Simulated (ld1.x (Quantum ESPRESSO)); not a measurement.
# Hg, TM: a sweep of the radius of the s waves

One potential is built and tested. Then the radius of the s waves is changed, to learn what it costs or gains.

Method: ld1.x (Quantum ESPRESSO) 7.5, PBEsol, fully relativistic.

6 further runs of the same task are left out: 3 that didn't finish, 3 set aside as unsound or not needed.

### 1 Settings

The settings as typed:

| Quantity | Value |
| --- | --- |
| element | mercury (Hg, Z = 80) |
| type | norm-conserving Troullier–Martins (Kleinman–Bylander form) |
| frozen core | [Kr] 4d10 4f14 |
| valence charge | 20 |
| reference configuration | 5s2 5p6 5d10 6s1 6p0 (charge +1) |
| partial waves | 5s (bound): rc 1.05 bohr; 5p (bound): rc 1.40 bohr; 5d (bound): rc 1.85 bohr |
| occupied shells without a wave | 6s |
| local potential | all-electron potential smoothed inside 0.95 bohr (lloc = -1) |
| core correction | not asked for |

The nodes and maxima of the atom's own shells, from an earlier all-electron run, set the scale for the radii.

All-electron outer shells of the reference configuration (PBEsol, scalar-relativistic, ld1.x):

```
shell  level (eV)  outermost node (bohr)  outermost maximum (bohr)
   4d     -357.65                   0.20                      0.40
   5s     -127.34                   0.47                      0.82
   4f     -105.02                      –                      0.37
   5p      -75.65                   0.51                      0.93
   5d      -18.88                   0.55                      1.17
   6s      -14.76                   1.08                      2.13
   6p       -7.38                   1.27                      2.84
```

### 2 The first potential

The input, Hg.in:

```
 &input
   title='Hg', zed=80., rel=2, dft='PBESOL', iswitch=3,
   config='[Xe] 4f14 5d10 6s1 6p0', rel_dist='average',
   nld=5, rlderiv=2.00, eminld=-11.0, emaxld=5.0, deld=0.04
 /
 &inputp
   pseudotype=2, tm=.true., lloc=-1, rcloc=0.95,
   nlcc=.false.,
   file_pseudopw='Hg.UPF', file_wfcaegen='ae.wfc', file_wfcncgen='nc.wfc', file_beta='beta', file_chi='chi'
 /
3
5S  1  0   2.00   0.00  1.05  1.05  0.0
5P  2  1   6.00   0.00  1.40  1.40  0.0
5D  3  2  10.00   0.00  1.85  1.85  0.0
 &test
   configts(1)='5s2 5p6 5d10 6s1 6p0'
 /
```

The run is started by

```sh
$ ld1.x < Hg.in > Hg.out
```

The output, Hg.out (without the banner and most projector matrices):

```text
     Program LD1 v.7.5
     --------------------------- All-electron run ----------------------------

     Hg
     dirac relativistic calculation

     atomic number is 80.00
     dft =PBESOL   lsd =0 sic =0 latt =0  beta=0.20 tr2=1.0E-14
     Exchange-correlation= PBESOL
                           (   1   4  10   8   0   0   0)
     mesh =1279 r(mesh) =  98.78773 a.u. xmin = -7.00 dx = 0.01250
     1 Ry =  13.60569312 eV, c = 137.03599908

     n l j   nl                  e(Ry)          e(Ha)          e(eV)
     Spin orbit split results
     1 0 0.5 1S 1( 2.00)     -6102.4761     -3051.2380    -83028.4169
     2 0 0.5 2S 1( 2.00)     -1081.2159      -540.6079    -14710.6915
     2 1 0.5 2P 1( 2.00)     -1037.3022      -518.6511    -14113.2150
     2 1 1.5 2P 1( 4.00)      -894.1986      -447.0993    -12166.1916
     3 0 0.5 3S 1( 2.00)      -257.0375      -128.5187     -3497.1731
     3 1 0.5 3P 1( 2.00)      -237.2879      -118.6440     -3228.4670
     3 1 1.5 3P 1( 4.00)      -205.5932      -102.7966     -2797.2377
     4 0 0.5 4S 1( 2.00)       -57.0050       -28.5025      -775.5931
     4 1 0.5 4P 1( 2.00)       -48.5465       -24.2732      -660.5083
     4 1 1.5 4P 1( 4.00)       -40.8862       -20.4431      -556.2857
     3 2 1.5 3D 1( 4.00)      -172.9407       -86.4704     -2352.9784
     3 2 2.5 3D 1( 6.00)      -166.1490       -83.0745     -2260.5729
     5 0 0.5 5S 1( 2.00)        -9.3361        -4.6681      -127.0244
     5 1 0.5 5P 1( 2.00)        -6.5448        -3.2724       -89.0459
     5 1 1.5 5P 1( 4.00)        -5.1978        -2.5989       -70.7200
     4 2 1.5 4D 1( 4.00)       -27.0753       -13.5377      -368.3787
     4 2 2.5 4D 1( 6.00)       -25.6475       -12.8237      -348.9519
     4 3 2.5 4F 1( 6.00)        -7.8688        -3.9344      -107.0606
     4 3 3.5 4F 1( 8.00)        -7.5606        -3.7803      -102.8673
     5 2 1.5 5D 1( 4.00)        -1.4718        -0.7359       -20.0249
     5 2 2.5 5D 1( 6.00)        -1.3338        -0.6669       -18.1466
     6 0 0.5 6S 1( 1.00)        -1.0854        -0.5427       -14.7674
     6 1 0.5 6P 1( 0.00)        -0.6116        -0.3058        -8.3214
     6 1 1.5 6P 1( 0.00)        -0.5199        -0.2599        -7.0736
     Averaged results
     1 0     1S 1( 2.00)     -6102.4761     -3051.2380    -83028.4169
     2 0     2S 1( 2.00)     -1081.2159      -540.6079    -14710.6915
     2 1     2P 1( 6.00)      -941.8998      -470.9499    -12815.1994
     3 0     3S 1( 2.00)      -257.0375      -128.5187     -3497.1731
     3 1     3P 1( 6.00)      -216.1581      -108.0790     -2940.9808
     4 0     4S 1( 2.00)       -57.0050       -28.5025      -775.5931
     4 1     4P 1( 6.00)       -43.4396       -21.7198      -591.0265
     3 2     3D 1(10.00)      -168.8657       -84.4329     -2297.5351
     5 0     5S 1( 2.00)        -9.3361        -4.6681      -127.0244
     5 1     5P 1( 6.00)        -5.6468        -2.8234       -76.8286
     4 2     4D 1(10.00)       -26.2186       -13.1093      -356.7226
     4 3     4F 1(14.00)        -7.6927        -3.8463      -104.6644
     5 2     5D 1(10.00)        -1.3890        -0.6945       -18.8979
     6 0     6S 1( 1.00)        -1.0854        -0.5427       -14.7674
     6 1     6P 1( 0.00)        -0.5505        -0.2752        -7.4895

     final scf error:  3.7E-15 reached in  33 iterations

     Etot =  -39312.740574 Ry,  -19656.370287 Ha, -534877.084068 eV

     Ekin =   45371.393841 Ry,   22685.696920 Ha,  617309.261162 eV
     Encl =  -99163.825395 Ry,  -49581.912698 Ha,-1349192.577229 eV
     Eh   =   15215.781789 Ry,    7607.890895 Ha,  207021.257654 eV
     Exc  =    -736.090809 Ry,    -368.045404 Ha,  -10015.025655 eV

     normalization and overlap integrals

     s(1S/1S) =  1.000000  <r> =   0.0166  <r2> =    0.0004  r(max) =   0.0102
     s(2S/2S) =  1.000000  <r> =   0.0692  <r2> =    0.0057  r(max) =   0.0589
     s(2P/2P) =  1.000000  <r> =   0.0569  <r2> =    0.0041  r(max) =   0.0442
     s(2P/2P) =  1.000000  <r> =   0.0656  <r2> =    0.0052  r(max) =   0.0513
     s(3S/3S) =  1.000000  <r> =   0.1801  <r2> =    0.0373  r(max) =   0.1662
     s(3P/3P) =  1.000000  <r> =   0.1705  <r2> =    0.0339  r(max) =   0.1561
     s(3P/3P) =  1.000000  <r> =   0.1864  <r2> =    0.0403  r(max) =   0.1704
     s(4S/4S) =  1.000000  <r> =   0.3992  <r2> =    0.1800  r(max) =   0.3746
     s(4P/4P) =  1.000000  <r> =   0.4012  <r2> =    0.1833  r(max) =   0.3746
     s(4P/4P) =  1.000000  <r> =   0.4355  <r2> =    0.2156  r(max) =   0.4037
     s(3D/3D) =  1.000000  <r> =   0.1622  <r2> =    0.0309  r(max) =   0.1327
     s(3D/3D) =  1.000000  <r> =   0.1670  <r2> =    0.0326  r(max) =   0.1378
     s(5S/5S) =  1.000000  <r> =   0.9022  <r2> =    0.9135  r(max) =   0.8232
     s(5P/5P) =  1.000000  <r> =   0.9720  <r2> =    1.0678  r(max) =   0.8763
     s(5P/5P) =  1.000000  <r> =   1.0693  <r2> =    1.2940  r(max) =   0.9565
     s(4D/4D) =  1.000000  <r> =   0.4426  <r2> =    0.2265  r(max) =   0.3987
     s(4D/4D) =  1.000000  <r> =   0.4537  <r2> =    0.2379  r(max) =   0.4088
     s(4F/4F) =  1.000000  <r> =   0.4793  <r2> =    0.2774  r(max) =   0.3653
     s(4F/4F) =  1.000000  <r> =   0.4861  <r2> =    0.2853  r(max) =   0.3699
     s(5D/5D) =  1.000000  <r> =   1.4364  <r2> =    2.4325  r(max) =   1.1394
     s(5D/5D) =  1.000000  <r> =   1.4974  <r2> =    2.6514  r(max) =   1.1829
     s(6S/6S) =  1.000000  <r> =   2.4982  <r2> =    7.0701  r(max) =   2.1286
     s(6P/6P) =  1.000000  <r> =   3.1642  <r2> =   11.4784  r(max) =   2.5999
     s(6P/6P) =  1.000000  <r> =   3.5396  <r2> =   14.3309  r(max) =   2.9095

     ------------------------ End of All-electron run ------------------------

     --------------------- Generating NC pseudopotential ---------------------

      Generating local potential from pseudized AE potential:
      Matching radius rcloc =   0.9500

      Local pseudo, rcloc= 0.945 Estimated cut-off energy=    27.85 Ry

     Fully relativistic calculation: |psi|^2

     Wfc 5S LC norm =  0.99937581 SC norm =  0.00062413 missing  0.00000006

     Wfc 5P LC norm =  0.99946236 SC norm =  0.00053756 missing  0.00000009

     Wfc 5P LC norm =  0.99954827 SC norm =  0.00045120 missing  0.00000053

     Wfc 5D LC norm =  0.99974407 SC norm =  0.00025583 missing  0.00000010

     Wfc 5D LC norm =  0.99976347 SC norm =  0.00023105 missing  0.00000547

      Wfc   5S  rcut= 1.044  Using Troullier-Martins method

      Wfc   5P  rcut= 1.409  Using Troullier-Martins method

      Wfc   5P  rcut= 1.409  Using Troullier-Martins method

      Wfc   5D  rcut= 1.855  Using Troullier-Martins method

      Wfc   5D  rcut= 1.855  Using Troullier-Martins method

       Warning: n=2, l=0 expected 1 nodes, found 2
       Setting wfc to zero for this iteration
       (This warning will only be printed once per wavefunction)

     ------------------- End of pseudopotential generation -------------------

     [... the all-electron block is printed once more ...]


     Computing logarithmic derivative in   2.01223

       Warning: n=2, l=1 expected 0 nodes, found 1
       Setting wfc to zero for this iteration
       (This warning will only be printed once per wavefunction)

     Message from routine run_pseudo:
     Warning: convergence not achieved
     Computing logarithmic derivative in   2.01223
     Computing the partial wave expansion
     R is outside the sphere for l=    0 j= 0.50
     R is outside the sphere for l=    1 j= 0.50
     R is outside the sphere for l=    1 j= 1.50
     R is outside the sphere for l=    2 j= 1.50
     R is outside the sphere for l=    2 j= 2.50

     ---------------------- Testing the pseudopotential ----------------------

     Hg
     dirac relativistic calculation

     atomic number is 80.00   valence charge is 20.00
     dft =PBESOL   lsd =0 sic =0 latt =0  beta=0.20 tr2=1.0E-14
     mesh =1279 r(mesh) =  98.78773 xmin = -7.00 dx = 0.01250

     n l  j  nl             e AE (Ry)       e PS (Ry)    De AE-PS (Ry)
     1 0 0.5 5S   1( 2.00)       -9.33612       -9.33625        0.00013
     2 1 0.5 5P   1( 2.00)       -6.54475       -6.54475        0.00000
     2 1 1.5 5P   1( 4.00)       -5.19782       -5.19785        0.00003
     3 2 1.5 5D   1( 4.00)       -1.47180       -1.47180       -0.00000
     3 2 2.5 5D   1( 6.00)       -1.33375       -1.33376        0.00001
     2 0 0.5 6S   1( 1.00)       -1.08538       -1.08538        0.00000
     3 1 0.5 6P   1( 0.00)       -0.61161       -0.64778        0.03617  !
     3 1 1.5 6P   1( 0.00)       -0.51990       -0.55311        0.03321  !

     eps = 1.1E-10  iter =201

     Etot =  -39312.740574 Ry,  -19656.370287 Ha, -534877.084068 eV
     Etotps =  -292.052098 Ry,    -146.026049 Ha,   -3973.571227 eV

     Ekin =      94.361754 Ry,      47.180877 Ha,    1283.857065 eV
     Encl =    -654.319479 Ry,    -327.159740 Ha,   -8902.470042 eV
     Ehrt =     232.546651 Ry,     116.273326 Ha,    3163.958375 eV
     Ecxc =     -25.966357 Ry,     -12.983179 Ha,    -353.290286 eV
     Epseu=      61.325333 Ry,      30.662666 Ha,     834.373661 eV

     ---------------------- End of pseudopotential test ----------------------
```

It took 10 s on 1 thread, shared host. (Generation and the later configuration tests together.)

(Part 1 of 3 ends here.)
